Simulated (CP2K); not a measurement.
# C2H3AlBrF (SMILES C=[CH][Al]([F])[Br]): PM6

What is the vertical electron affinity of C2H3AlBrF at PM6? 

The results are computed with CP2K 2026.2.

3 further runs of the same task are left out: 3 set aside as unsound or not needed.

## (1) The structure to begin with

C2H3AlBrF: 8 atoms, total charge 0, spin state singlet. As SMILES, `C=[CH][Al]([F])[Br]`. The shape comes from GFN2-xTB, which is rough for such elements, and wasn't checked as a minimum. This is one conformer, not always the lowest.

Bond lengths: C1–C2 1.331 Å, C2–Al3 1.964 Å, Al3–F4 1.648 Å, Al3–Br5 2.254 Å, C1–H6 1.082 Å, C1–H7 1.081 Å, C2–H8 1.088 Å. Angles: C1–C2–Al3 120.2°, C2–Al3–F4 121.8°, C2–Al3–Br5 119.8°, F4–Al3–Br5 118.4°, C1–C2–H8 118.7°, Al3–C2–H8 121.1°, C2–C1–H6 122.8°, C2–C1–H7 121.8°, H6–C1–H7 115.5°.

## (2) Energy and forces at PM6

molecule.pdb reads:

```
HETATM    1 C    MOL A   1       0.607  -0.126   1.272  1.00  0.00           C
HETATM    2 C    MOL A   1       0.309  -0.709   0.113  1.00  0.00           C
HETATM    3 Al   MOL A   1      -0.666   0.287  -1.271  1.00  0.00          AL
HETATM    4 F    MOL A   1      -1.057  -0.395  -2.719  1.00  0.00           F
HETATM    5 Br   MOL A   1      -1.273   2.425  -0.896  1.00  0.00          BR
HETATM    6 H    MOL A   1       1.140  -0.636   2.064  1.00  0.00           H
HETATM    7 H    MOL A   1       0.326   0.896   1.484  1.00  0.00           H
HETATM    8 H    MOL A   1       0.614  -1.741  -0.047  1.00  0.00           H
END
```

job.inp reads:

```
&GLOBAL
   PROJECT job
   RUN_TYPE ENERGY_FORCE
   PRINT_LEVEL MEDIUM
&END GLOBAL
&FORCE_EVAL
   METHOD Quickstep
   &DFT
      &QS
         METHOD PM6
         EPS_DEFAULT 1.0E-10
         &SE
            &COULOMB
               CUTOFF [angstrom] 50
               RC_RANGE [angstrom] 0
            &END COULOMB
            &EXCHANGE
               CUTOFF [angstrom] 50
               RC_RANGE [angstrom] 0
            &END EXCHANGE
         &END SE
      &END QS
      &POISSON
         PERIODIC NONE
         POISSON_SOLVER ANALYTIC
      &END POISSON
      &SCF
         SCF_GUESS ATOMIC
         EPS_SCF 1.0E-07
         MAX_SCF 80
         ADDED_MOS 2
         &DIAGONALIZATION
            ALGORITHM STANDARD
         &END DIAGONALIZATION
         &MIXING
            METHOD DIRECT_P_MIXING
            ALPHA 0.4
         &END MIXING
      &END SCF
      &PRINT
         &MOMENTS
            PERIODIC F
            REFERENCE COM
            MAX_MOMENT 1
         &END MOMENTS
         &MO ON
            ENERGIES T
            OCCUPATION_NUMBERS T
            NDIGITS 6
            &EACH
               QS_SCF 0
            &END EACH
            ADD_LAST NUMERIC
         &END MO
         &HIRSHFELD OFF
         &END HIRSHFELD
      &END PRINT
   &END DFT
   &SUBSYS
      &CELL
         ABC 10.4 12.2 12.8
         PERIODIC NONE
      &END CELL
      &TOPOLOGY
         COORD_FILE_NAME molecule.pdb
         COORD_FILE_FORMAT PDB
         CONN_FILE_FORMAT OFF
         &CENTER_COORDINATES
         &END CENTER_COORDINATES
      &END TOPOLOGY
   &END SUBSYS
   &PRINT
      &FORCES ON
      &END FORCES
   &END PRINT
&END FORCE_EVAL
```

Run with:

```console
$ OMP_NUM_THREADS=1 cp2k.psmp job.inp > job.out
```

Log:

```text
CP2K| version string:                                       CP2K version 2026.2
[...]
 GLOBAL| Method name                                                        CP2K
[...]
 GLOBAL| Run type                                                   ENERGY_FORCE
[...]
                             - Atoms:                                          8
[...]
                             - Spherical basis functions:                     33
[...]
 Number of electrons:                                                         28
[...]
     1 P_Mix/Diag. 0.40E+00    0.0     0.76283839       -32.7689520579 -3.28E+01
[...]
    18 DIIS/Diag.  0.46E-07    0.0     0.00000008       -38.1952529044 -7.82E-14
  *** SCF run converged in    18 steps ***
  Core-core repulsion energy [eV]:                           1506.85517571396713
  Core Hamiltonian energy [eV]:                             -1710.70101852824746
  Two-electron integral energy [eV]:                        -1670.99969092852734
  Electronic energy [eV]:                                   -2546.20086399251159
  Total energy [eV]:                                        -1039.34568827854423
  Atomic reference energy [eV]:                              1034.34931780544821
  Heat of formation [kcal/mol]:                              -115.21904940950063
[...]
 SE_DIPOLE| Moment [Debye]         -1.04351962       0.74041793      -1.78964362
 SE_DIPOLE| Derivative [a.u.]       0.00000000       0.00000000       0.00000000
 ENERGY| Total FORCE_EVAL ( QS ) energy [hartree]            -38.195252904351094
 FORCES| Atomic forces [hartree/bohr]
 FORCES|   Atom     x               y               z               |f|
 FORCES|      1 -9.69250771E-03  3.74946020E-03 -1.82463076E-02   2.09983547E-02
 FORCES|      2 -3.92062874E-03  6.70245449E-03 -2.97053940E-03   8.31374345E-03
 FORCES|      3  1.17588148E-02 -1.40427158E-02  1.44589386E-02   2.33351344E-02
 FORCES|      4  3.53669183E-03  6.50633753E-03  1.35113119E-02   1.54076658E-02
 FORCES|      5  1.96466882E-03 -9.11413922E-03 -2.89747962E-03   9.76334192E-03
 FORCES|      6 -2.44589832E-04  1.64654019E-03  5.11301138E-04   1.74136373E-03
 FORCES|      7  2.09576325E-03  2.59623378E-03  6.65158077E-03   7.44151733E-03
 FORCES|      8 -5.49821243E-03  1.95582881E-03 -1.10188058E-02   1.24687484E-02
 FORCES| Sum    -1.82145965E-16 -8.04911693E-16  3.40005801E-16
 FORCES| Total atomic force                                       8.92560323E-16
[...]
```

It took 1 s on 1 thread of Intel Xeon 6975P-C (Granite Rapids), shared host; peak memory 0.19 GiB.

## (3) The doublet anion

molecule.pdb is that of step 2.

gas.inp reads:

```
&FORCE_EVAL
  METHOD Quickstep
  &DFT
    CHARGE -1
    MULTIPLICITY 2
    UNRESTRICTED_KOHN_SHAM T
    &QS
      METHOD PM6
      EPS_DEFAULT 1.0E-10
      &SE
        &COULOMB
          CUTOFF [angstrom] 50
          RC_RANGE [angstrom] 0
        &END
        &EXCHANGE
          CUTOFF [angstrom] 50
          RC_RANGE [angstrom] 0
        &END
      &END
    &END
    # no periodic images
    &POISSON
      PERIODIC NONE
      POISSON_SOLVER ANALYTIC
    &END
    # self-consistent field
    &SCF
      SCF_GUESS ATOMIC
      EPS_SCF 1.0E-07
      MAX_SCF 100
      &DIAGONALIZATION
        ALGORITHM STANDARD
      &END
      &MIXING
        METHOD DIRECT_P_MIXING
        ALPHA 0.4
      &END
    &END
    &PRINT
      &MOMENTS
        PERIODIC F
        REFERENCE COM
        MAX_MOMENT 1
      &END
      &MO ON
        ENERGIES T
        OCCUPATION_NUMBERS T
        NDIGITS 6
        &EACH
          QS_SCF 0
        &END
        ADD_LAST NUMERIC
      &END
      &HIRSHFELD OFF
      &END
    &END
  &END
  # structure
  &SUBSYS
    # vacuum box
    &CELL
      ABC [angstrom] 10.4 12.2 12.8
      PERIODIC NONE
    &END
    &TOPOLOGY
      COORD_FILE_NAME molecule.pdb
      COORD_FILE_FORMAT PDB
      CONN_FILE_FORMAT OFF
      &CENTER_COORDINATES
      &END
    &END
  &END
  &PRINT
    &FORCES ON
    &END
  &END
&END

&GLOBAL
  PROJECT gas
  RUN_TYPE ENERGY_FORCE
  PRINT_LEVEL MEDIUM
&END
```

Run with:

```console
$ OMP_NUM_THREADS=1 cp2k.psmp -i gas.inp -o gas.out
```

Log:

```text
CP2K| version string:                                       CP2K version 2026.2
[...]
 GLOBAL| Method name                                                        CP2K
[...]
 GLOBAL| Run type                                                   ENERGY_FORCE
[...]
                             - Atoms:                                          8
[...]
                             - Spherical basis functions:                     33
[...]
 Number of electrons:                                                         15
[...]
     1 P_Mix/Diag. 0.40E+00    0.0     0.39492259       -31.5980415684 -3.16E+01
[...]
    60 DIIS/Diag.  0.63E-07    0.0     0.00000010       -38.2022947900 -5.68E-14
  *** SCF run converged in    60 steps ***
  Core-core repulsion energy [eV]:                           1506.85517571396713
  Core Hamiltonian energy [eV]:                             -1736.14672181526953
  Two-electron integral energy [eV]:                        -1620.49152326170588
  Electronic energy [eV]:                                   -2546.39248344612270
  Total energy [eV]:                                        -1039.53730773215557
  Atomic reference energy [eV]:                              1034.34931780544821
  Heat of formation [kcal/mol]:                              -119.63789933513497
[...]
 SE_DIPOLE| Moment [Debye]          1.31872527      -3.52083970       0.13327832
 SE_DIPOLE| Derivative [a.u.]       0.00000000       0.00000000       0.00000000
 ENERGY| Total FORCE_EVAL ( QS ) energy [hartree]            -38.202294790005354
 FORCES| Atomic forces [hartree/bohr]
 FORCES|   Atom     x               y               z               |f|
 FORCES|      1  2.30308295E-03  1.87292914E-02  2.13486239E-02   2.84930569E-02
 FORCES|      2 -2.12934859E-02  2.32828810E-03 -4.75516517E-02   5.21535526E-02
 FORCES|      3  3.69296543E-02 -3.96004275E-02  5.31218709E-02   7.58546399E-02
 FORCES|      4 -5.43384815E-03 -5.02676636E-03 -1.72517370E-02   1.87727866E-02
 FORCES|      5 -6.01777278E-03  1.68541061E-02 -3.29285337E-04   1.78992433E-02
 FORCES|      6 -2.86986993E-03  3.92040315E-03 -3.31510477E-03   5.88180533E-03
 FORCES|      7  3.04963886E-03 -2.14985227E-03  4.84424357E-03   6.11464289E-03
 FORCES|      8 -6.66739932E-03  4.94495733E-03 -1.08669596E-02   1.36747076E-02
 FORCES| Sum    -1.45716772E-16 -1.94289029E-16  5.20417043E-17
 FORCES| Total atomic force                                       2.48374603E-16
[...]
```

Wall time 1 s (1 thread of Intel Xeon 6975P-C (Granite Rapids), shared host); peak memory 0.18 GiB.

## (4) What came out

At PM6:

```
                                                    quantity            value
                             singlet C2H3AlBrF: total energy     -38.19525 Eh
                            singlet C2H3AlBrF: dipole moment           2.20 D
                              singlet C2H3AlBrF: HOMO energy        -10.91 eV
                              singlet C2H3AlBrF: LUMO energy          0.24 eV
                            singlet C2H3AlBrF: HOMO–LUMO gap         11.16 eV
singlet C2H3AlBrF: heat of formation at this unrelaxed shape  -115.2 kcal/mol
                 singlet C2H3AlBrF: largest force on an atom       1.200 eV/Å
                                 doublet anion: total energy     -38.20229 Eh
           doublet anion: HOMO energy (highest over α and β)         -0.61 eV
    doublet anion: heat of formation at this unrelaxed shape  -119.6 kcal/mol
                     doublet anion: largest force on an atom       3.901 eV/Å
           vertical electron affinity (to the doublet anion)         0.192 eV
```

At fixed nuclei the extra electron is bound by 0.19 eV (4.4 kcal/mol). The largest force (singlet C2H3AlBrF) is 1.20 eV/Å: the shape isn't a stationary point for this species at this level. A minimal valence basis can't be trusted even for the sign of an electron affinity.
